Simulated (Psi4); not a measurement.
# B2H4F2 (SMILES [BH2-]1[F+][BH2-][F+]1) at M06-2X/cc-pVDZ

Aim: the vertical singlet–triplet gap of B2H4F2 at M06-2X/cc-pVDZ, from 2 runs. The job is set up through a Python script.

The results are computed with Psi4 1.11.

## (1) The molecule

B2H4F2 has 8 atoms, charge 0, and is taken as a singlet. As SMILES, `[BH2-]1[F+][BH2-][F+]1`. Geometry: relaxed at PBE0-D4/def2-TZVP.

Bond lengths: B1–F2 1.538 Å, F2–B3 1.538 Å, B1–F4 1.538 Å, B3–F4 1.538 Å, B1–H5 1.190 Å, B1–H6 1.190 Å, B3–H7 1.190 Å, B3–H8 1.190 Å. Some angles: B1–F2–B3 91.9°, F2–B1–F4 88.1°, F2–B3–F4 88.1°, B1–F4–B3 91.9°, F2–B1–H5 110.0°, F2–B1–H6 110.0°, F4–B1–H5 110.0°, F4–B1–H6 110.0°, F2–B3–H7 110.0°, F2–B3–H8 110.0°.

## (2) A single-point energy at M06-2X/cc-pVDZ

Contents of b2f2h4.xyz:

```xyz
8
B2F2H4
B     -0.488000     0.947300    -0.293800
F      0.637300     0.536000     0.670600
B      0.488000    -0.947200     0.293900
F     -0.636800    -0.535900    -0.671100
H     -0.036000     1.557300    -1.210300
H     -1.440200     1.308400     0.322000
H      1.440200    -1.309100    -0.321600
H      0.035400    -1.556800     1.210300
```

Contents of calc.py:

```python
import psi4

psi4.set_memory('2200 MB')
psi4.set_num_threads(1)
psi4.core.set_output_file('output.dat', False)

with open('b2f2h4.xyz') as f:
    atoms = ''.join(f.readlines()[2:])
mol = psi4.geometry('0 1\n' + atoms + 'symmetry c1\nno_reorient\nno_com')

options = {'basis': 'cc-pVDZ', 'puream': True, 'e_convergence': 1e-09, 'd_convergence': 1e-08, 'scf_type': 'pk', 'dft_radial_points': 99, 'dft_spherical_points': 590}
psi4.set_options(options)

energy_value, wavefunction = psi4.energy("m06-2x", return_wfn=True)
print(f'total energy {energy_value:.8f} hartree = {energy_value * 27.211386:.5f} eV')
```

Run with:

```sh
python calc.py
```

output.dat:

```text
[...]
  Running in c1 symmetry.
[...]
  Nuclear repulsion =  118.500675990828697
[...]
  Multiplicity = 1
[...]
  Nalpha       = 16
  Nbeta        = 16
[...]
    Number of basis functions: 76
[...]
   @RKS iter   1:  -251.74544511216121   -6.53002e-01   2.53983e-03 ADIIS/DIIS
[...]
   @RKS iter  10:  -251.76625232127080   -9.09495e-13   2.07649e-09 DIIS
[...]
    Orbital Energies [Eh]
    ---------------------
    Doubly Occupied:
       1A    -25.323958     2A    -25.323919     3A     -7.133424
       4A     -7.133378     5A     -1.440040     6A     -1.380623
       7A     -0.729966     8A     -0.723122     9A     -0.654394
      10A     -0.640199    11A     -0.573670    12A     -0.560899
      13A     -0.527675    14A     -0.470865    15A     -0.424096
      16A     -0.387270
[...]
  @RKS Final Energy:  -251.76625232127080
   => Energetics <=
    Nuclear Repulsion Energy =            118.5006759908286966
    One-Electron Energy =                -581.5905245207031840
    Two-Electron Energy =                 225.9758233032521275
    DFT Exchange-Correlation Energy =     -14.6522270946484472
    Empirical Dispersion Energy =           0.0000000000000000
    VV10 Nonlocal Energy =                  0.0000000000000000
    Total Energy =                       -251.7662523212707981
[...]
 Multipole Moments:
 ------------------------------------------------------------------------------------
     Multipole            Electronic (a.u.)      Nuclear  (a.u.)        Total (a.u.)
 ------------------------------------------------------------------------------------
 L = 1.  Multiply by 2.5417464519 to convert [e a0] to [Debye]
 Dipole X            :         -0.0073825            0.0073699           -0.0000126
 Dipole Y            :         -0.0020295            0.0022677            0.0002381
 Dipole Z            :          0.0069552           -0.0068030            0.0001522
 Magnitude           :                                                    0.0002829
[...]
```

The script printed:

```text
total energy -251.76625232 hartree = -6850.90867 eV
```

Run time: 19 s. Hardware: 1 thread of Intel Xeon 6975P-C (Granite Rapids), shared host; peak memory 1.4 GiB.

## (3) The triplet: energy and forces at UM06-2X/cc-pVDZ

Contents of job.py:

```python
import psi4

psi4.set_memory('2200 MB')
psi4.set_num_threads(1)
psi4.set_output_file('b2f2h4.out', False)

m = psi4.geometry("""
0 3
B     -0.92218635     1.79013756    -0.55520154
F      1.20432246     1.01289320     1.26725034
B      0.92218635    -1.78994859     0.55539051
F     -1.20337760    -1.01270423    -1.26819520
H     -0.06803014     2.94287049    -2.28713553
H     -2.72158356     2.47251766     0.60849181
H      2.72158356    -2.47384047    -0.60773592
H      0.06689630    -2.94192563     2.28713553
units au
symmetry c1
""")

options = {'basis': 'cc-pVDZ', 'reference': 'uks', 'puream': True, 'e_convergence': 1e-09, 'd_convergence': 1e-08, 'scf_type': 'pk', 'dft_radial_points': 99, 'dft_spherical_points': 590, 'maxiter': 100}
psi4.set_options(options)

result = psi4.gradient('m06-2x')
print('gradient / Eh bohr^-1')
print(result.np.round(6))
```

Run with:

```sh
python job.py
```

b2f2h4.out, shortened:

```text
[...]
  Running in c1 symmetry.
[...]
  Nuclear repulsion =  118.500675984207234
[...]
  Multiplicity = 3
[...]
  Nalpha       = 17
  Nbeta        = 15
[...]
    Number of basis functions: 76
[...]
   @UKS iter   1:  -251.43676859041835   -3.44326e-01   2.58180e-03 ADIIS/DIIS
[...]
   @UKS iter  16:  -251.46788923759323    2.70802e-10   6.41492e-09 DIIS
[...]
   @S^2 Observed:                2.005528395E+00
[...]
  @UKS Final Energy:  -251.46788923759323
   => Energetics <=
    Nuclear Repulsion Energy =            118.5006759842072341
    One-Electron Energy =                -580.9166688776574574
    Two-Electron Energy =                 225.5481023241423486
    DFT Exchange-Correlation Energy =     -14.5999986682853660
    Empirical Dispersion Energy =           0.0000000000000000
    VV10 Nonlocal Energy =                  0.0000000000000000
    Total Energy =                       -251.4678892375932264
  UHF NO Occupations:
  HONO-2 :   15  A 1.9993174
  HONO-1 :   16  A 1.0000000
[...]
 Multipole Moments:
 ------------------------------------------------------------------------------------
     Multipole            Electronic (a.u.)      Nuclear  (a.u.)        Total (a.u.)
 ------------------------------------------------------------------------------------
 L = 1.  Multiply by 2.5417464519 to convert [e a0] to [Debye]
 Dipole X            :          0.0010354           -0.0010280            0.0000073
 Dipole Y            :          0.0001118           -0.0003753           -0.0002634
 Dipole Z            :         -0.0006394            0.0007458            0.0001064
 Magnitude           :                                                    0.0002842
[...]
  -Total Gradient:
     Atom            X                  Y                   Z
    ------   -----------------  -----------------  -----------------
       1        0.008411003883    -0.016273809651     0.005140865440
       2        0.006305572900     0.005351753964     0.006617187897
       3       -0.008484352614     0.016251901748    -0.005049133658
       4       -0.006292720889    -0.005333131766    -0.006663277498
       5       -0.000972190456    -0.013965375960     0.012070416913
       6        0.014001123633    -0.011318994297    -0.004262794071
       7       -0.013961217522     0.011314494988     0.004235726501
       8        0.000995688188     0.013973450116    -0.012091872455
[...]
```

The script printed:

```text
gradient / Eh bohr^-1
[[ 0.008411 -0.016274  0.005141]
 [ 0.006306  0.005352  0.006617]
 [-0.008484  0.016252 -0.005049]
 [-0.006293 -0.005333 -0.006663]
 [-0.000972 -0.013965  0.01207 ]
 [ 0.014001 -0.011319 -0.004263]
 [-0.013961  0.011314  0.004236]
 [ 0.000996  0.013973 -0.012092]]
```

Wall time 44 s (1 thread of Intel Xeon 6975P-C (Granite Rapids), shared host); peak memory 1.5 GiB.

## (4) What came out

At M06-2X/cc-pVDZ:

| quantity | value |
| --- | --- |
| singlet: total energy | -251.76625 Eh |
| singlet: dipole moment | 0.00 D |
| singlet: HOMO energy | -10.54 eV |
| singlet: LUMO energy | 1.36 eV |
| singlet: HOMO–LUMO gap | 11.90 eV |
| triplet: total energy | -251.46789 Eh |
| triplet: dipole moment | 0.00 D |
| triplet: HOMO energy (highest over α and β) | -2.52 eV |
| triplet: ⟨S²⟩ | 2.006 |
| triplet: largest force on an atom | 0.978 eV/Å |
| vertical energy of the triplet above the singlet | 8.119 eV |

What this shows: At this shape the triplet lies 8.12 eV (783 kJ/mol) above the singlet.
